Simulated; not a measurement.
# RbBH4: the cost of one run

Computed with the Python package of the program. Level of theory: DFT PBE, plane waves, PAW.

## 1. The system

The structure is orthorhombic, space group C222 (No. 21). The conventional cell has a = 5.134 Å, b = 5.368 Å, c = 3.910 Å, α = 90.00°, β = 90.00°, γ = 90.00°. Rb (site symmetry 222) has 8 H at 2.42 to 2.49 Å as nearest neighbours. B (site symmetry 222) has 4 H at 1.12 Å as nearest neighbours. Around H (site symmetry 1) lie 1 B at 1.12 Å.

The script holds or builds the structure itself.

## 2. The script

ecut_rbbh4.py

```python
"""Convergence of RbBH4 with the plane-wave cutoff."""

import dft as az
from tabulate import tabulate

structure = (
    az.Lattice.from_parameters(5.1343, 5.3679, 3.9098, alpha=90, beta=90, gamma=90)
    .space_group(21, hermann_mauguin="C222")
    .atom("Rb", [0.0, 0.0, 0.0])
    .atom("B", [0.5, 0.0, 0.5])
    .atom("H", [0.621, 0.88, 0.673])
    .primitive()
)

job = structure.calculation()
job = job.functional("pbe").kpoints(6)
job = job.occupations("Fixed").band_table()

rows = []
for value in [300, 350, 400, 450]:
    summary = job.basis(value).run().report
    rows.append((value, summary["free_energy_ev"] / len(summary["lattice"]["sites"]), summary["n_iterations"], summary["gap_by_band_count_ev"], summary["n_pw"]))

print(tabulate(rows, headers=["cutoff (eV)", "F/atom (eV)", "iterations", "gap by band count (eV)", "plane waves"], floatfmt=".4f", tablefmt="plain"))

# differences from the last row
for row in rows[:-1]:
    shift = 1000 * (row[1] - rows[-1][1])
    print(f"{row[0]}: {shift:+.2f} meV/atom" + ("  (within 5 meV)" if abs(shift) < 5 else ""))
```

## 3. The calls as engine input

The package turns the script's settings into the engine's input (first run):

```yaml
crystal:
  lattice:
    a: 5.1343
    b: 5.3679
    c: 3.9098
    alpha: 90.0
    beta: 90.0
    gamma: 90.0
  space_group: 21
  setting:
    hermann_mauguin: C222
  atoms:
    - { symbol: Rb, position: [0.0, 0.0, 0.0] }
    - { symbol: B, position: [0.5, 0.0, 0.5] }
    - { symbol: H, position: [0.621, 0.88, 0.673] }
  reduce_to_primitive: true
basis:
  ecutwfc: 300.0
kpoints:
  mp_grid:
    grid: [6, 6, 6]
hamiltonian:
  xc: pbe
scf:
  occupations:
    method: fixed
output:
  eigenvalues: true
```

## 4. Launch

Command:

```
> python ecut_rbbh4.py
```

Q: Estimate wall time and peak memory on 1 thread of Arm Neoverse V2, shared host.

About 10 s, with a peak of 0.38 GiB.
